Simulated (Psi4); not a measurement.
# Li2H2S2 ((LiSH)2 ring) at HF/def2-TZVP

What is the vertical ionisation energy of Li2H2S2 ((LiSH)2 ring) at HF/def2-TZVP? 

The calculation is run with Psi4 1.11.

## Step 1: Starting point

Li2H2S2 has 6 atoms, charge 0, and is taken as a singlet. Geometry: a GFN2-xTB relaxation, a rough one for these elements and not checked as a minimum.

Bond lengths: Li1–S2 2.329 Å, S2–Li3 2.329 Å, Li1–S4 2.329 Å, Li3–S4 2.328 Å, S2–H5 1.316 Å, S4–H6 1.316 Å. Angles: Li1–S2–Li3 74.6°, S2–Li1–S4 103.2°, S2–Li3–S4 103.2°, Li1–S4–Li3 74.6°, Li1–S2–H5 116.8°, Li3–S2–H5 116.7°, Li1–S4–H6 116.8°, Li3–S4–H6 116.8°.

## Step 2: A single-point energy at HF/def2-TZVP

job.py

```python
import psi4

psi4.set_memory('1600 MB')
psi4.set_num_threads(1)
psi4.set_output_file('h2li2s2.out', False)

m = psi4.geometry("""
Li
S 1 2.328829
Li 2 2.328578 1 74.57578
S 3 2.328425 2 103.22674 1 16.05653
H 2 1.316435 3 116.74123 4 128.71916
H 4 1.316482 3 116.79753 2 -128.7177
symmetry c1
""")

options = {'basis': 'def2-TZVP', 'puream': True, 'e_convergence': 1e-09, 'd_convergence': 1e-08, 'scf_type': 'pk'}
psi4.set_options(options)

energy_value, wavefunction = psi4.energy('scf', molecule=m, return_wfn=True)
psi4.oeprop(wavefunction, 'MAYER_INDICES', 'DIPOLE', 'LOWDIN_CHARGES', title='SCF')
print(f'total energy {energy_value:.8f} hartree = {energy_value * 27.211386:.5f} eV')
```

The run is started by

```bash
$ python job.py
```

h2li2s2.out:

```text
[...]
  Running in c1 symmetry.
[...]
  Nuclear repulsion =  101.033659494390051
[...]
  Multiplicity = 1
[...]
  Nalpha       = 20
  Nbeta        = 20
[...]
    Number of basis functions: 114
[...]
   @RHF iter   1:  -811.19801714018695   -6.52529e-01   3.96746e-03 ADIIS/DIIS
[...]
   @RHF iter  11:  -811.30268364570122   -1.68257e-11   3.32492e-09 DIIS
[...]
    Orbital Energies [Eh]
    ---------------------
    Doubly Occupied:
       1A    -91.887548     2A    -91.887546     3A     -8.894827
       4A     -8.894824     5A     -6.576957     6A     -6.576955
       7A     -6.575572     8A     -6.575570     9A     -6.575554
      10A     -6.575551    11A     -2.442069    12A     -2.441726
      13A     -0.898580    14A     -0.892588    15A     -0.520047
      16A     -0.493207    17A     -0.365308    18A     -0.354712
      19A     -0.353241    20A     -0.332223
[...]
  @RHF Final Energy:  -811.30268364570122
   => Energetics <=
    Nuclear Repulsion Energy =            101.0336594943900508
    One-Electron Energy =               -1324.4434739495286522
    Two-Electron Energy =                 412.1071308094373080
    Total Energy =                       -811.3026836457012223
[...]
 Multipole Moments:
 ------------------------------------------------------------------------------------
     Multipole            Electronic (a.u.)      Nuclear  (a.u.)        Total (a.u.)
 ------------------------------------------------------------------------------------
 L = 1.  Multiply by 2.5417464519 to convert [e a0] to [Debye]
 Dipole X            :         -0.0117097           -1.1343730           -1.1460827
 Dipole Y            :          0.0015195           -0.1224008           -0.1208813
 Dipole Z            :         -0.0032191           -0.1561547           -0.1593738
 Magnitude           :                                                    1.1634078
[...]
```

On the terminal:

```text
total energy -811.30268365 hartree = -22076.67049 eV
```

It took 4.8 s on 1 thread of AMD EPYC 7R43 (Zen 3), shared host; peak memory 0.51 GiB.

## Step 3: The doublet cation at the same level

h2li2s2.in

```
memory 1.6 GB

molecule m {
  1 2
  Li     0.647970    -0.742730    -1.015240
  S      1.657250     0.241650     0.838350
  Li    -0.629030     0.575350     1.127910
  S     -1.581330    -0.932830    -0.368780
  H      2.388990     1.313420     0.617290
  H     -2.483840    -0.454860    -1.199530
  symmetry c1
  no_reorient
  no_com
}

set globals {
  basis         def2-TZVP
  reference     uhf
  puream        true
  e_convergence 1e-09
  d_convergence 1e-08
  scf_type      pk
  maxiter       200
}

result, w = energy('hf', return_wfn=True)
oeprop(w, 'MAYER_INDICES', 'LOWDIN_CHARGES', 'QUADRUPOLE')
```

The run is started by

```bash
$ psi4 -n 1 h2li2s2.in h2li2s2.out
```

h2li2s2.out:

```text
[...]
  Running in c1 symmetry.
[...]
  Nuclear repulsion =  101.033650445997679
[...]
  Multiplicity = 2
[...]
  Nalpha       = 20
  Nbeta        = 19
[...]
    Number of basis functions: 114
[...]
   @UHF iter   1:  -810.94585493702789   -4.00367e-01   2.92867e-03 DIIS/ADIIS
[...]
   @UHF iter  17:  -811.00650622210992   -1.04592e-11   8.21751e-09 DIIS
[...]
   @S^2 Observed:                8.137412622E-01
[...]
    Orbital Energies [Eh]
    ---------------------
    Alpha Occupied:
       1A    -92.143888     2A    -92.143826     3A     -9.149845
       4A     -9.149782     5A     -6.840675     6A     -6.840608
       7A     -6.829221     8A     -6.829160     9A     -6.828090
      10A     -6.828029    11A     -2.644696    12A     -2.644357
      13A     -1.156062    14A     -1.150412    15A     -0.749803
      16A     -0.723909    17A     -0.634443    18A     -0.609645
      19A     -0.588811    20A     -0.588277
    Alpha Virtual:
      21A     -0.114320    22A     -0.090471    23A     -0.080384
      24A     -0.037480    25A     -0.032705    26A     -0.018575
[...]
  @UHF Final Energy:  -811.00650622210992
   => Energetics <=
    Nuclear Repulsion Energy =            101.0336504459976794
    One-Electron Energy =               -1314.9629817495078896
    Two-Electron Energy =                 402.9228250814003900
    Total Energy =                       -811.0065062221099197
  UHF NO Occupations:
  HONO-2 :   18  A 1.9977152
  HONO-1 :   19  A 1.9728053
[...]
 Multipole Moments:
 ------------------------------------------------------------------------------------
     Multipole            Electronic (a.u.)      Nuclear  (a.u.)        Total (a.u.)
 ------------------------------------------------------------------------------------
 L = 1.  Multiply by 2.5417464519 to convert [e a0] to [Debye]
 Dipole X            :         -2.2581706            2.2236218           -0.0345487
 Dipole Y            :         20.5514140          -20.2247183            0.3266957
 Dipole Z            :        -13.9587591           13.7362113           -0.2225478
 Magnitude           :                                                    0.3968012
 L = 2.  Multiply by 1.3450342976 to convert [e a0^2] to [Debye ang]
 Quadrupole XX       :       -366.8936749          350.9523957          -15.9412793
 Quadrupole XY       :       -113.7735633          113.3720008           -0.4015625
[...]
```

Run time: 6 s. Hardware: 1 thread of AMD EPYC 7R43 (Zen 3), shared host; peak memory 0.52 GiB.

## Step 4: Results

Level: HF/def2-TZVP.

```
                                          quantity          value
                     singlet Li2H2S2: total energy  -811.30268 Eh
                    singlet Li2H2S2: dipole moment         2.96 D
                      singlet Li2H2S2: HOMO energy       -9.04 eV
                      singlet Li2H2S2: LUMO energy        0.73 eV
                    singlet Li2H2S2: HOMO–LUMO gap        9.77 eV
                      doublet cation: total energy  -811.00651 Eh
doublet cation: HOMO energy (highest over α and β)      -12.70 eV
 doublet cation: LUMO energy (lowest over α and β)       -7.12 eV
                              doublet cation: ⟨S²⟩          0.814
vertical ionisation energy (to the doublet cation)       8.059 eV
```

**Reading.** The vertical ionisation energy comes to 8.06 eV (186 kcal/mol). The negative HOMO energy of the first species, 9.04 eV, lies 0.98 eV above that difference.
